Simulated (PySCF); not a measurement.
# From one method to the next for RaS, part 2 of 3

PySCF 2.14.0; each run moves one setting of the base script, with the edits that it forces. The steps go on from the part before.

### Step 6. Lc_wpbe (UKS)

Variant 4 changes functional: none (Hartree–Fock) → lc_wpbe; SCF type: UHF → UKS; step after the SCF: mp2 → analyze.

input.py

```python
from pyscf import gto, dft

mol = gto.M(
    atom='Ra 0 0 0; S 0 0 3.053',
    basis='jorge-dzp-dkh',
    charge=0,
    spin=0,
    symmetry=True,
    verbose=3,
)
mf = dft.UKS(mol, xc='lc_wpbe')
mf = mf.sfx2c1e()
mf.kernel()
mf.analyze()
print('orbital energies (hartree):', [e[max(0, n-3):n+3].round(4) for e, n in zip(mf.mo_energy, mol.nelec)])
```

Command:

```sh
> OMP_NUM_THREADS=1 python input.py
```

Output:

```text
converged SCF energy = -25367.2871502655  <S^2> = 9.8238218e-10  2S+1 = 1
TODO: total wave-function symmetry for Coov
alpha occupancy for each irrep:     A1  E1x  E1y  E2x  E2y  E3x  E3y
                                    24   12   12    0    0    0    0
beta  occupancy for each irrep:     A1  E1x  E1y  E2x  E2y  E3x  E3y
                                    24   12   12    0    0    0    0
**** MO energy ****
alpha MO #1 (A1 #1), energy= -3815.21881475687 occ= 1
alpha MO #2 (A1 #2), energy= -701.077968783568 occ= 1
alpha MO #3 (A1 #3), energy= -595.718318293595 occ= 1
alpha MO #4 (E1x #1), energy= -595.718109615833 occ= 1
alpha MO #5 (E1y #1), energy= -595.718109615833 occ= 1
alpha MO #6 (A1 #4), energy= -174.492938127622 occ= 1
alpha MO #7 (A1 #5), energy= -144.248341533311 occ= 1
alpha MO #8 (E1x #2), energy= -144.247618563775 occ= 1
alpha MO #9 (E1y #2), energy= -144.247618563775 occ= 1
alpha MO #10 (A1 #6), energy= -115.124383302161 occ= 1
alpha MO #11 (E1x #3), energy= -115.124239241816 occ= 1
alpha MO #12 (E1y #3), energy= -115.124239241816 occ= 1
alpha MO #13 (E2x #1), energy= -115.123966085411 occ= 1
alpha MO #14 (E2y #1), energy= -115.123966085411 occ= 1
alpha MO #15 (A1 #7), energy= -88.3727244601464 occ= 1
alpha MO #16 (A1 #8), energy= -43.0298284189275 occ= 1
alpha MO #17 (A1 #9), energy= -33.0225416895628 occ= 1
alpha MO #18 (E1x #4), energy= -33.0223641552642 occ= 1
alpha MO #19 (E1y #4), energy= -33.0223641552642 occ= 1
alpha MO #20 (A1 #10), energy= -21.7570442710235 occ= 1
alpha MO #21 (E2x #2), energy= -21.7567893350953 occ= 1
alpha MO #22 (E2y #2), energy= -21.7567893350953 occ= 1
alpha MO #23 (E1x #5), energy= -21.7567636224378 occ= 1
alpha MO #24 (E1y #5), energy= -21.7567636224378 occ= 1
alpha MO #25 (E3x #1), energy= -10.3930833194883 occ= 1
alpha MO #26 (E3y #1), energy= -10.3930833194883 occ= 1
alpha MO #27 (E2x #3), energy= -10.3929962227011 occ= 1
alpha MO #28 (E2y #3), energy= -10.3929962227011 occ= 1
alpha MO #29 (E1x #6), energy= -10.3929610897997 occ= 1
alpha MO #30 (E1y #6), energy= -10.3929610897997 occ= 1
alpha MO #31 (A1 #11), energy= -10.3929536538237 occ= 1
alpha MO #32 (A1 #12), energy= -8.95381631228016 occ= 1
alpha MO #33 (A1 #13), energy= -7.74210311731285 occ= 1
alpha MO #34 (E1x #7), energy= -6.21328781536432 occ= 1
alpha MO #35 (E1y #7), energy= -6.21328781536432 occ= 1
alpha MO #36 (A1 #14), energy= -6.20948482785932 occ= 1
alpha MO #37 (A1 #15), energy= -5.71197316142449 occ= 1
alpha MO #38 (E1x #8), energy= -5.7062036725404 occ= 1
alpha MO #39 (E1y #8), energy= -5.7062036725404 occ= 1
alpha MO #40 (E2x #4), energy= -2.73485853112816 occ= 1
alpha MO #41 (E2y #4), energy= -2.73485853112816 occ= 1
alpha MO #42 (E1x #9), energy= -2.73058487005316 occ= 1
alpha MO #43 (E1y #9), energy= -2.73058487005316 occ= 1
alpha MO #44 (A1 #16), energy= -2.72930524118897 occ= 1
alpha MO #45 (A1 #17), energy= -1.42558342520749 occ= 1
alpha MO #46 (E1x #10), energy= -0.819689055741991 occ= 1
alpha MO #47 (E1y #10), energy= -0.819689055741991 occ= 1
alpha MO #48 (A1 #18), energy= -0.805993367541605 occ= 1
alpha MO #49 (A1 #19), energy= -0.610357045207271 occ= 1
alpha MO #50 (A1 #20), energy= -0.207084445116422 occ= 1
alpha MO #51 (E1x #11), energy= -0.19907511759452 occ= 1
alpha MO #52 (E1y #11), energy= -0.19907511759452 occ= 1
alpha MO #53 (A1 #21), energy= -0.0158434174816282 occ= 0
alpha MO #54 (E2x #5), energy= 0.112629413270959 occ= 0
alpha MO #55 (E2y #5), energy= 0.112629413270959 occ= 0
alpha MO #56 (E1x #12), energy= 0.132041682817801 occ= 0
alpha MO #57 (E1y #12), energy= 0.132041682817801 occ= 0
alpha MO #58 (A1 #22), energy= 0.157934395087828 occ= 0
alpha MO #59 (A1 #23), energy= 0.405599687702138 occ= 0
alpha MO #60 (E1x #13), energy= 0.499993586867718 occ= 0
alpha MO #61 (E1y #13), energy= 0.499993586867718 occ= 0
alpha MO #62 (A1 #24), energy= 0.559706518468625 occ= 0
alpha MO #63 (A1 #25), energy= 0.681901311375151 occ= 0
alpha MO #64 (E1x #14), energy= 0.682542411340366 occ= 0
alpha MO #65 (E1y #14), energy= 0.682542411340366 occ= 0
alpha MO #66 (A1 #26), energy= 0.769866457244865 occ= 0
alpha MO #67 (E2x #6), energy= 0.911112675255411 occ= 0
alpha MO #68 (E2y #6), energy= 0.911112675255411 occ= 0
alpha MO #69 (E1x #15), energy= 0.914905395286659 occ= 0
alpha MO #70 (E1y #15), energy= 0.914905395286659 occ= 0
alpha MO #71 (A1 #27), energy= 1.10944141727479 occ= 0
alpha MO #72 (E1x #16), energy= 3.04515238307996 occ= 0
alpha MO #73 (E1y #16), energy= 3.04515238307996 occ= 0
alpha MO #74 (A1 #28), energy= 3.05946278184862 occ= 0
alpha MO #75 (A1 #29), energy= 22.8562312221648 occ= 0
alpha MO #76 (A1 #30), energy= 145.741106339335 occ= 0
alpha MO #77 (A1 #31), energy= 730.469507931279 occ= 0
alpha MO #78 (A1 #32), energy= 3241.12169534593 occ= 0
beta  MO #1 (A1 #1), energy= -3815.21881475336 occ= 1
beta  MO #2 (A1 #2), energy= -701.077968783309 occ= 1
beta  MO #3 (A1 #3), energy= -595.718318294859 occ= 1
beta  MO #4 (E1x #1), energy= -595.718109614726 occ= 1
beta  MO #5 (E1y #1), energy= -595.718109614726 occ= 1
beta  MO #6 (A1 #4), energy= -174.492938126702 occ= 1
beta  MO #7 (A1 #5), energy= -144.248341534968 occ= 1
beta  MO #8 (E1x #2), energy= -144.247618561816 occ= 1
beta  MO #9 (E1y #2), energy= -144.247618561816 occ= 1
beta  MO #10 (A1 #6), energy= -115.124383302647 occ= 1
beta  MO #11 (E1x #3), energy= -115.124239243408 occ= 1
beta  MO #12 (E1y #3), energy= -115.124239243408 occ= 1
beta  MO #13 (E2x #1), energy= -115.123966082896 occ= 1
beta  MO #14 (E2y #1), energy= -115.123966082896 occ= 1
beta  MO #15 (A1 #7), energy= -88.3727244247843 occ= 1
beta  MO #16 (A1 #8), energy= -43.0298284186019 occ= 1
beta  MO #17 (A1 #9), energy= -33.0225416932462 occ= 1
beta  MO #18 (E1x #4), energy= -33.0223641522158 occ= 1
beta  MO #19 (E1y #4), energy= -33.0223641522158 occ= 1
beta  MO #20 (A1 #10), energy= -21.7570442714846 occ= 1
beta  MO #21 (E2x #2), energy= -21.7567893304666 occ= 1
beta  MO #22 (E2y #2), energy= -21.7567893304666 occ= 1
beta  MO #23 (E1x #5), energy= -21.7567636245794 occ= 1
beta  MO #24 (E1y #5), energy= -21.7567636245794 occ= 1
beta  MO #25 (E3x #1), energy= -10.393083312965 occ= 1
beta  MO #26 (E3y #1), energy= -10.393083312965 occ= 1
beta  MO #27 (E2x #3), energy= -10.3929962234326 occ= 1
beta  MO #28 (E2y #3), energy= -10.3929962234326 occ= 1
beta  MO #29 (E1x #6), energy= -10.3929610914938 occ= 1
beta  MO #30 (E1y #6), energy= -10.3929610914938 occ= 1
beta  MO #31 (A1 #11), energy= -10.3929536552747 occ= 1
beta  MO #32 (A1 #12), energy= -8.95381631493859 occ= 1
beta  MO #33 (A1 #13), energy= -7.74210307676327 occ= 1
beta  MO #34 (E1x #7), energy= -6.21328780917559 occ= 1
beta  MO #35 (E1y #7), energy= -6.21328780917559 occ= 1
beta  MO #36 (A1 #14), energy= -6.20948483851054 occ= 1
beta  MO #37 (A1 #15), energy= -5.71197333528142 occ= 1
beta  MO #38 (E1x #8), energy= -5.70620351449894 occ= 1
beta  MO #39 (E1y #8), energy= -5.70620351449894 occ= 1
beta  MO #40 (E2x #4), energy= -2.73485851093185 occ= 1
beta  MO #41 (E2y #4), energy= -2.73485851093185 occ= 1
beta  MO #42 (E1x #9), energy= -2.73058487519477 occ= 1
beta  MO #43 (E1y #9), energy= -2.73058487519477 occ= 1
beta  MO #44 (A1 #16), energy= -2.72930523254686 occ= 1
beta  MO #45 (A1 #17), energy= -1.4255834372076 occ= 1
beta  MO #46 (E1x #10), energy= -0.819689185082041 occ= 1
beta  MO #47 (E1y #10), energy= -0.819689185082041 occ= 1
beta  MO #48 (A1 #18), energy= -0.805993651051956 occ= 1
beta  MO #49 (A1 #19), energy= -0.610357068714684 occ= 1
beta  MO #50 (A1 #20), energy= -0.207087717566431 occ= 1
beta  MO #51 (E1x #11), energy= -0.199073814191729 occ= 1
beta  MO #52 (E1y #11), energy= -0.199073814191729 occ= 1
beta  MO #53 (A1 #21), energy= -0.0158438126784191 occ= 0
beta  MO #54 (E2x #5), energy= 0.112629268390939 occ= 0
beta  MO #55 (E2y #5), energy= 0.112629268390939 occ= 0
beta  MO #56 (E1x #12), energy= 0.132041135045052 occ= 0
beta  MO #57 (E1y #12), energy= 0.132041135045052 occ= 0
beta  MO #58 (A1 #22), energy= 0.157934586233862 occ= 0
beta  MO #59 (A1 #23), energy= 0.405599898659213 occ= 0
beta  MO #60 (E1x #13), energy= 0.499993787274297 occ= 0
beta  MO #61 (E1y #13), energy= 0.499993787274297 occ= 0
beta  MO #62 (A1 #24), energy= 0.559706204138012 occ= 0
beta  MO #63 (A1 #25), energy= 0.681900478480967 occ= 0
beta  MO #64 (E1x #14), energy= 0.682542769732545 occ= 0
beta  MO #65 (E1y #14), energy= 0.682542769732545 occ= 0
beta  MO #66 (A1 #26), energy= 0.769865901420815 occ= 0
beta  MO #67 (E2x #6), energy= 0.911113714581709 occ= 0
beta  MO #68 (E2y #6), energy= 0.911113714581709 occ= 0
beta  MO #69 (E1x #15), energy= 0.914904913256575 occ= 0
beta  MO #70 (E1y #15), energy= 0.914904913256575 occ= 0
beta  MO #71 (A1 #27), energy= 1.10944085680147 occ= 0
beta  MO #72 (E1x #16), energy= 3.04515276090341 occ= 0
beta  MO #73 (E1y #16), energy= 3.04515276090341 occ= 0
beta  MO #74 (A1 #28), energy= 3.05946215767348 occ= 0
beta  MO #75 (A1 #29), energy= 22.8562312869572 occ= 0
beta  MO #76 (A1 #30), energy= 145.741106378523 occ= 0
beta  MO #77 (A1 #31), energy= 730.469507975298 occ= 0
beta  MO #78 (A1 #32), energy= 3241.12169535056 occ= 0
 ** Mulliken pop alpha/beta on meta-lowdin orthogonal AOs **
 ** Mulliken atomic charges   ( Nelec_alpha | Nelec_beta ) **
charge of  0Ra =      1.33067  (    43.33467     43.33466 )
charge of  1S =     -1.33067  (     8.66533      8.66534 )
Dipole moment(X, Y, Z, Debye):  0.00000,  0.00000, -16.44185
orbital energies (hartree): [array([-0.2071, -0.1991, -0.1991, -0.0158,  0.1126,  0.1126]), array([-0.2071, -0.1991, -0.1991, -0.0158,  0.1126,  0.1126])]
```

It took 16 s on 1 thread of Arm Neoverse V2, shared host.

Outcome: E(SCF) = -25367.287150 Eh, μ = 16.44 D.

### Step 7. O3lyp (UKS)

Variant 5 changes functional: none (Hartree–Fock) → o3lyp; SCF type: UHF → UKS; step after the SCF: mp2 → analyze.

input.py

```python
from pyscf import gto, dft

mol = gto.M(
    atom='Ra 0 0 0; S 0 0 3.053',
    basis='jorge-dzp-dkh',
    charge=0,
    spin=0,
    symmetry=True,
    verbose=3,
)
mf = dft.UKS(mol, xc='o3lyp')
mf = mf.sfx2c1e()
mf.kernel()
mf.analyze()
print('orbital energies (hartree):', [e[max(0, n-3):n+3].round(4) for e, n in zip(mf.mo_energy, mol.nelec)])
```

Command:

```sh
> OMP_NUM_THREADS=1 python input.py
```

Output:

```text
converged SCF energy = -25373.5611218633  <S^2> = 3.2348169e-10  2S+1 = 1
TODO: total wave-function symmetry for Coov
alpha occupancy for each irrep:     A1  E1x  E1y  E2x  E2y  E3x  E3y
                                    24   12   12    0    0    0    0
beta  occupancy for each irrep:     A1  E1x  E1y  E2x  E2y  E3x  E3y
                                    24   12   12    0    0    0    0
**** MO energy ****
alpha MO #1 (A1 #1), energy= -3817.91361414119 occ= 1
alpha MO #2 (A1 #2), energy= -702.565619888991 occ= 1
alpha MO #3 (A1 #3), energy= -597.112485483967 occ= 1
alpha MO #4 (E1x #1), energy= -597.112314912518 occ= 1
alpha MO #5 (E1y #1), energy= -597.112314912518 occ= 1
alpha MO #6 (A1 #4), energy= -175.157934219635 occ= 1
alpha MO #7 (A1 #5), energy= -144.836164505779 occ= 1
alpha MO #8 (E1x #2), energy= -144.835548411007 occ= 1
alpha MO #9 (E1y #2), energy= -144.835548411007 occ= 1
alpha MO #10 (A1 #6), energy= -115.649681228594 occ= 1
alpha MO #11 (E1x #3), energy= -115.649555162943 occ= 1
alpha MO #12 (E1y #3), energy= -115.649555162943 occ= 1
alpha MO #13 (E2x #1), energy= -115.649342896492 occ= 1
alpha MO #14 (E2y #1), energy= -115.649342896492 occ= 1
alpha MO #15 (A1 #7), energy= -88.6173263444825 occ= 1
alpha MO #16 (A1 #8), energy= -43.2515502322349 occ= 1
alpha MO #17 (A1 #9), energy= -33.1937561677591 occ= 1
alpha MO #18 (E1x #4), energy= -33.1936845256395 occ= 1
alpha MO #19 (E1y #4), energy= -33.1936845256395 occ= 1
alpha MO #20 (A1 #10), energy= -21.8610532606417 occ= 1
alpha MO #21 (E2x #2), energy= -21.8608623073878 occ= 1
alpha MO #22 (E2y #2), energy= -21.8608623073878 occ= 1
alpha MO #23 (E1x #5), energy= -21.8607750194061 occ= 1
alpha MO #24 (E1y #5), energy= -21.8607750194061 occ= 1
alpha MO #25 (E3x #1), energy= -10.4256913643909 occ= 1
alpha MO #26 (E3y #1), energy= -10.4256913643909 occ= 1
alpha MO #27 (E2x #3), energy= -10.4255490460466 occ= 1
alpha MO #28 (E2y #3), energy= -10.4255490460466 occ= 1
alpha MO #29 (E1x #6), energy= -10.4255123329262 occ= 1
alpha MO #30 (E1y #6), energy= -10.4255123329262 occ= 1
alpha MO #31 (A1 #11), energy= -10.4255096207241 occ= 1
alpha MO #32 (A1 #12), energy= -8.88547263279156 occ= 1
alpha MO #33 (A1 #13), energy= -7.73838740900933 occ= 1
alpha MO #34 (E1x #7), energy= -6.11834625762031 occ= 1
alpha MO #35 (E1y #7), energy= -6.11834625762031 occ= 1
alpha MO #36 (A1 #14), energy= -6.11487343569872 occ= 1
alpha MO #37 (A1 #15), energy= -5.67455886458168 occ= 1
alpha MO #38 (E1x #8), energy= -5.66783094954514 occ= 1
alpha MO #39 (E1y #8), energy= -5.66783094954514 occ= 1
alpha MO #40 (E2x #4), energy= -2.60096146268923 occ= 1
alpha MO #41 (E2y #4), energy= -2.60096146268923 occ= 1
alpha MO #42 (E1x #9), energy= -2.59704748285822 occ= 1
alpha MO #43 (E1y #9), energy= -2.59704748285822 occ= 1
alpha MO #44 (A1 #16), energy= -2.59605902747676 occ= 1
alpha MO #45 (A1 #17), energy= -1.2445150724723 occ= 1
alpha MO #46 (E1x #10), energy= -0.674634307662965 occ= 1
alpha MO #47 (E1y #10), energy= -0.674634307662965 occ= 1
alpha MO #48 (A1 #18), energy= -0.659981241812622 occ= 1
alpha MO #49 (A1 #19), energy= -0.478409491697018 occ= 1
alpha MO #50 (A1 #20), energy= -0.133873106855741 occ= 1
alpha MO #51 (E1x #11), energy= -0.107614384835252 occ= 1
alpha MO #52 (E1y #11), energy= -0.107614384835252 occ= 1
alpha MO #53 (A1 #21), energy= -0.0838637396111803 occ= 0
alpha MO #54 (E2x #5), energy= 0.0183941753896311 occ= 0
alpha MO #55 (E2y #5), energy= 0.0183941753896311 occ= 0
alpha MO #56 (E1x #12), energy= 0.0403956160080385 occ= 0
alpha MO #57 (E1y #12), energy= 0.0403956160080385 occ= 0
alpha MO #58 (A1 #22), energy= 0.0652495137221916 occ= 0
alpha MO #59 (A1 #23), energy= 0.310176716726874 occ= 0
alpha MO #60 (E1x #13), energy= 0.383271632568117 occ= 0
alpha MO #61 (E1y #13), energy= 0.383271632568117 occ= 0
alpha MO #62 (A1 #24), energy= 0.431167666949028 occ= 0
alpha MO #63 (A1 #25), energy= 0.534072177681812 occ= 0
alpha MO #64 (E1x #14), energy= 0.540549166003303 occ= 0
alpha MO #65 (E1y #14), energy= 0.540549166003303 occ= 0
alpha MO #66 (A1 #26), energy= 0.617026430849409 occ= 0
alpha MO #67 (E2x #6), energy= 0.733598023696452 occ= 0
alpha MO #68 (E2y #6), energy= 0.733598023696452 occ= 0
alpha MO #69 (E1x #15), energy= 0.734252791823895 occ= 0
alpha MO #70 (E1y #15), energy= 0.734252791823895 occ= 0
alpha MO #71 (A1 #27), energy= 0.941496680166452 occ= 0
alpha MO #72 (E1x #16), energy= 2.87434868639539 occ= 0
alpha MO #73 (E1y #16), energy= 2.87434868639539 occ= 0
alpha MO #74 (A1 #28), energy= 2.88785152815676 occ= 0
alpha MO #75 (A1 #29), energy= 22.7129755774104 occ= 0
alpha MO #76 (A1 #30), energy= 145.895506685697 occ= 0
alpha MO #77 (A1 #31), energy= 731.456896084203 occ= 0
alpha MO #78 (A1 #32), energy= 3245.23929923599 occ= 0
beta  MO #1 (A1 #1), energy= -3817.91361414335 occ= 1
beta  MO #2 (A1 #2), energy= -702.565619890676 occ= 1
beta  MO #3 (A1 #3), energy= -597.112485483337 occ= 1
beta  MO #4 (E1x #1), energy= -597.112314913053 occ= 1
beta  MO #5 (E1y #1), energy= -597.112314913053 occ= 1
beta  MO #6 (A1 #4), energy= -175.157934220748 occ= 1
beta  MO #7 (A1 #5), energy= -144.836164504718 occ= 1
beta  MO #8 (E1x #2), energy= -144.835548411696 occ= 1
beta  MO #9 (E1y #2), energy= -144.835548411696 occ= 1
beta  MO #10 (A1 #6), energy= -115.64968122787 occ= 1
beta  MO #11 (E1x #3), energy= -115.649555163307 occ= 1
beta  MO #12 (E1y #3), energy= -115.649555163307 occ= 1
beta  MO #13 (E2x #1), energy= -115.649342897468 occ= 1
beta  MO #14 (E2y #1), energy= -115.649342897468 occ= 1
beta  MO #15 (A1 #7), energy= -88.6173262158841 occ= 1
beta  MO #16 (A1 #8), energy= -43.2515502338338 occ= 1
beta  MO #17 (A1 #9), energy= -33.1937561662326 occ= 1
beta  MO #18 (E1x #4), energy= -33.1936845271116 occ= 1
beta  MO #19 (E1y #4), energy= -33.1936845271116 occ= 1
beta  MO #20 (A1 #10), energy= -21.8610532594889 occ= 1
beta  MO #21 (E2x #2), energy= -21.8608623092497 occ= 1
beta  MO #22 (E2y #2), energy= -21.8608623092497 occ= 1
beta  MO #23 (E1x #5), energy= -21.8607750203111 occ= 1
beta  MO #24 (E1y #5), energy= -21.8607750203111 occ= 1
beta  MO #25 (E3x #1), energy= -10.4256913664825 occ= 1
beta  MO #26 (E3y #1), energy= -10.4256913664825 occ= 1
beta  MO #27 (E2x #3), energy= -10.4255490473687 occ= 1
beta  MO #28 (E2y #3), energy= -10.4255490473687 occ= 1
beta  MO #29 (E1x #6), energy= -10.4255123327591 occ= 1
beta  MO #30 (E1y #6), energy= -10.4255123327591 occ= 1
beta  MO #31 (A1 #11), energy= -10.4255096198897 occ= 1
beta  MO #32 (A1 #12), energy= -8.88547263794635 occ= 1
beta  MO #33 (A1 #13), energy= -7.73838730844462 occ= 1
beta  MO #34 (E1x #7), energy= -6.11834626314355 occ= 1
beta  MO #35 (E1y #7), energy= -6.11834626314355 occ= 1
beta  MO #36 (A1 #14), energy= -6.11487343471212 occ= 1
beta  MO #37 (A1 #15), energy= -5.67455856285274 occ= 1
beta  MO #38 (E1x #8), energy= -5.66783083232693 occ= 1
beta  MO #39 (E1y #8), energy= -5.66783083232693 occ= 1
beta  MO #40 (E2x #4), energy= -2.60096147374839 occ= 1
beta  MO #41 (E2y #4), energy= -2.60096147374839 occ= 1
beta  MO #42 (E1x #9), energy= -2.59704749136077 occ= 1
beta  MO #43 (E1y #9), energy= -2.59704749136077 occ= 1
beta  MO #44 (A1 #16), energy= -2.59605902937319 occ= 1
beta  MO #45 (A1 #17), energy= -1.24451508742706 occ= 1
beta  MO #46 (E1x #10), energy= -0.674634382598641 occ= 1
beta  MO #47 (E1y #10), energy= -0.674634382598641 occ= 1
beta  MO #48 (A1 #18), energy= -0.659981295607501 occ= 1
beta  MO #49 (A1 #19), energy= -0.478408461282724 occ= 1
beta  MO #50 (A1 #20), energy= -0.133871888978192 occ= 1
beta  MO #51 (E1x #11), energy= -0.107613989561645 occ= 1
beta  MO #52 (E1y #11), energy= -0.107613989561645 occ= 1
beta  MO #53 (A1 #21), energy= -0.0838627489093895 occ= 0
beta  MO #54 (E2x #5), energy= 0.0183942023693567 occ= 0
beta  MO #55 (E2y #5), energy= 0.0183942023693567 occ= 0
beta  MO #56 (E1x #12), energy= 0.0403951994608116 occ= 0
beta  MO #57 (E1y #12), energy= 0.0403951994608116 occ= 0
beta  MO #58 (A1 #22), energy= 0.0652494527599732 occ= 0
beta  MO #59 (A1 #23), energy= 0.310176662598669 occ= 0
beta  MO #60 (E1x #13), energy= 0.383271479924921 occ= 0
beta  MO #61 (E1y #13), energy= 0.383271479924921 occ= 0
beta  MO #62 (A1 #24), energy= 0.431167626296096 occ= 0
beta  MO #63 (A1 #25), energy= 0.53407293741185 occ= 0
beta  MO #64 (E1x #14), energy= 0.540549406106756 occ= 0
beta  MO #65 (E1y #14), energy= 0.540549406106756 occ= 0
beta  MO #66 (A1 #26), energy= 0.617027210878824 occ= 0
beta  MO #67 (E2x #6), energy= 0.733598454065735 occ= 0
beta  MO #68 (E2y #6), energy= 0.733598454065735 occ= 0
beta  MO #69 (E1x #15), energy= 0.734253879464098 occ= 0
beta  MO #70 (E1y #15), energy= 0.734253879464098 occ= 0
beta  MO #71 (A1 #27), energy= 0.941497281524123 occ= 0
beta  MO #72 (E1x #16), energy= 2.87434908658732 occ= 0
beta  MO #73 (E1y #16), energy= 2.87434908658732 occ= 0
beta  MO #74 (A1 #28), energy= 2.88785258134017 occ= 0
beta  MO #75 (A1 #29), energy= 22.7129757688067 occ= 0
beta  MO #76 (A1 #30), energy= 145.895506920659 occ= 0
beta  MO #77 (A1 #31), energy= 731.456896154482 occ= 0
beta  MO #78 (A1 #32), energy= 3245.23929923161 occ= 0
 ** Mulliken pop alpha/beta on meta-lowdin orthogonal AOs **
 ** Mulliken atomic charges   ( Nelec_alpha | Nelec_beta ) **
charge of  0Ra =      1.12367  (    43.43815     43.43817 )
charge of  1S =     -1.12367  (     8.56185      8.56183 )
Dipole moment(X, Y, Z, Debye):  0.00000,  0.00000, -13.18686
orbital energies (hartree): [array([-0.1339, -0.1076, -0.1076, -0.0839,  0.0184,  0.0184]), array([-0.1339, -0.1076, -0.1076, -0.0839,  0.0184,  0.0184])]
```

It took 5.1 s on 1 thread of Arm Neoverse V2, shared host.

Result: E(SCF) = -25373.561122 Eh, μ = 13.19 D.

(Part 2 of 3 ends here.)
